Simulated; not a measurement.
**HfMg3: single points about a listed cell**

Aim: see how energy, forces, stress and gap of HfMg3 answer to moves of single atoms, further strains and shifts, swapped elements, distortions that keep the symmetry. Nothing is relaxed unless a step says so.

Computed with an electronic-structure code (DFT PBEsol, scalar-relativistic, plane waves, PAW, unless a step's input says otherwise).

**1. The system as given**

The structure is cubic, space group Pm-3m (No. 221). Conventional cell: a = 4.433 Å, b = 4.433 Å, c = 4.433 Å, α = 90.00°, β = 90.00°, γ = 90.00°. Around Mg (site symmetry 4/mmm) lie 8 Mg at 3.13 Å and 4 Hf at 3.13 Å. Hf (site symmetry m-3m) is surrounded by 12 Mg at 3.13 Å.

Structure file:

```cif
data_structure
_symmetry_space_group_name_H-M 'Pm-3m'
_symmetry_Int_Tables_number 221
_cell_length_a 4.4334
_cell_length_b 4.4334
_cell_length_c 4.4334
_cell_angle_alpha 90.000
_cell_angle_beta 90.000
_cell_angle_gamma 90.000
_cell_volume 87.14
loop_
_atom_site_label
_atom_site_type_symbol
_atom_site_symmetry_multiplicity
_atom_site_Wyckoff_symbol
_atom_site_fract_x
_atom_site_fract_y
_atom_site_fract_z
_atom_site_occupancy
Mg1 Mg 3 c 0.50000 0.50000 0.00000 1
Hf1 Hf 1 a 0.00000 0.00000 0.00000 1
```

The structure comes from the Materials Project (structure only).

**2. Substitution of an element, cell strained: Hf → W, first probe**

Against the listed cell: W takes all sites of Hf, and lengths are scaled by 0.987 as a first guess of the size; strain xx, yy, zz, yz, xz, xy = -1.4, -1.4, -1.4, +0.0, +0.0, +0.0 %.

Input file input.yaml:

```yaml
crystal:
  lattice:
    - [4.3125852013, 0.0, 0.0]
    - [0.0, 4.3125852013, 0.0]
    - [0.0, 0.0, 4.3125852013]
  atoms:
    - { symbol: Mg, position: [0.5, 0.5, 0.0] }
    - { symbol: Mg, position: [0.5, 0.0, 0.5] }
    - { symbol: Mg, position: [0.0, 0.5, 0.5] }
    - { symbol: W, position: [0.0, 0.0, 0.0] }
basis:
  ecutwfc: 420
kpoints:
  mp_grid: { grid: [4, 4, 4] }
hamiltonian:
  xc: pbesol
scf:
  occupations: { method: gaussian, width: 0.1 }
output:
  forces: true
  stress: true
  eigenvalues: true
```

**3. One element swapped, cell strained: Hf → W**

Changes to input.yaml since step 2:

```diff
@@ -13,3 +13,3 @@
 kpoints:
-  mp_grid: { grid: [4, 4, 4] }
+  mp_grid: { grid: [10, 10, 10] }
 hamiltonian:
@@ -22 +22,2 @@
   eigenvalues: true
+  populations: true
```

**4. A single atom displaced**

Input file input.yaml:

```yaml
crystal:
  lattice:
    - [4.433376, 0.0, 0.0]
    - [0.0, 4.433376, 0.0]
    - [0.0, 0.0, 4.433376]
  atoms:
    - { symbol: Mg, position: [0.5, 0.5, 0.0] }
    - { symbol: Mg, position: [0.5101502783, 0.0, 0.5] }
    - { symbol: Mg, position: [0.0, 0.5, 0.5] }
    - { symbol: Hf, position: [0.0, 0.0, 0.0] }
basis:
  ecutwfc: 420
kpoints:
  mp_grid: { grid: [8, 8, 8] }
hamiltonian:
  xc: pbesol
scf:
  occupations: { method: gaussian, width: 0.1 }
output:
  forces: true
  stress: true
  eigenvalues: true
```

**5. A distortion that keeps the symmetry**

Input file input.yaml:

```yaml
crystal:
  lattice:
    - [4.6325232499, 0.0, 0.0]
    - [0.0, 4.6325232499, 0.0]
    - [0.0, 0.0, 4.6325232499]
  atoms:
    - { symbol: Mg, position: [0.5, 0.5, 0.0] }
    - { symbol: Mg, position: [0.5, 0.0, 0.5] }
    - { symbol: Mg, position: [0.0, 0.5, 0.5] }
    - { symbol: Hf, position: [0.0, 0.0, 0.0] }
basis:
  ecutwfc: 420
kpoints:
  mp_grid: { grid: [10, 10, 10] }
hamiltonian:
  xc: pbesol
scf:
  occupations: { method: gaussian, width: 0.1 }
output:
  forces: true
  stress: true
  eigenvalues: true
  populations: true
```

**6. A distortion that keeps the symmetry**

Changes to input.yaml since step 5:

```diff
@@ -2,5 +2,5 @@
   lattice:
-    - [4.6325232499, 0.0, 0.0]
-    - [0.0, 4.6325232499, 0.0]
-    - [0.0, 0.0, 4.6325232499]
+    - [4.2969166867, 0.0, 0.0]
+    - [0.0, 4.2969166867, 0.0]
+    - [0.0, 0.0, 4.2969166867]
   atoms:
@@ -22,2 +22 @@
   eigenvalues: true
-  populations: true
```

**7. One element swapped, cell strained: Hf → W, first probe**

Input file input.yaml:

```yaml
crystal:
  lattice:
    - [4.4174233639, 0.0, 0.0]
    - [0.0, 4.4174233639, 0.0]
    - [0.0, 0.0, 4.4174233639]
  atoms:
    - { symbol: Mg, position: [0.5, 0.5, 0.0] }
    - { symbol: Mg, position: [0.5, 0.0, 0.5] }
    - { symbol: Mg, position: [0.0, 0.5, 0.5] }
    - { symbol: W, position: [0.0, 0.0, 0.0] }
basis:
  ecutwfc: 420
kpoints:
  mp_grid: { grid: [4, 4, 4] }
hamiltonian:
  xc: pbesol
scf:
  occupations: { method: gaussian, width: 0.1 }
output:
  forces: true
  stress: true
  eigenvalues: true
```

**8. Substitution of an element, cell strained: Hf → W**

Changes to input.yaml since step 7:

```diff
@@ -13,3 +13,3 @@
 kpoints:
-  mp_grid: { grid: [4, 4, 4] }
+  mp_grid: { grid: [10, 10, 10] }
 hamiltonian:
@@ -22 +22,2 @@
   eigenvalues: true
+  populations: true
```

Before running it: what results should come out? Wanted: for each run, case; energy; pressure; largest force.

**Answer**, as computed:

```
step                                               case  energy (meV/atom)  pressure (GPa)  largest force (eV/Å)  gap on the mesh (eV)
   3         one element swapped, cell strained: Hf → W                n/a            -7.2                  0.00                  0.00
   4                            a single atom displaced               +0.0            -1.4                  0.19                  0.00
   5               a distortion that keeps the symmetry             +83.6*            -6.8                  0.00                  0.00
   6               a distortion that keeps the symmetry             +15.6*             4.6                  0.00                  0.00
   8  substitution of an element, cell strained: Hf → W                n/a           -10.3                  0.00                  0.00
```

Energies are counted from step 4, with the smearing taken to zero; a star marks another k mesh, which can shift energies by itself, so starred rows don't rank against the others. Other atoms or functionals have another zero of energy (n/a). A gap of 0.00 means none on the mesh at this level.

Among the distorted cells of the listed formula and level the largest force, 0.19 eV/Å, acts on Mg2 in step 4. The distorted cells of the listed formula and level show no gap on the mesh. Spin-orbit coupling is left out for Hf, W.

Time and hardware: 7 timed runs behind this (PBEsol single point; inputs of 4 atoms) took 2.4 to 50 s of wall time each (median 12 s), on one thread (processor not recorded). The program was a development build.
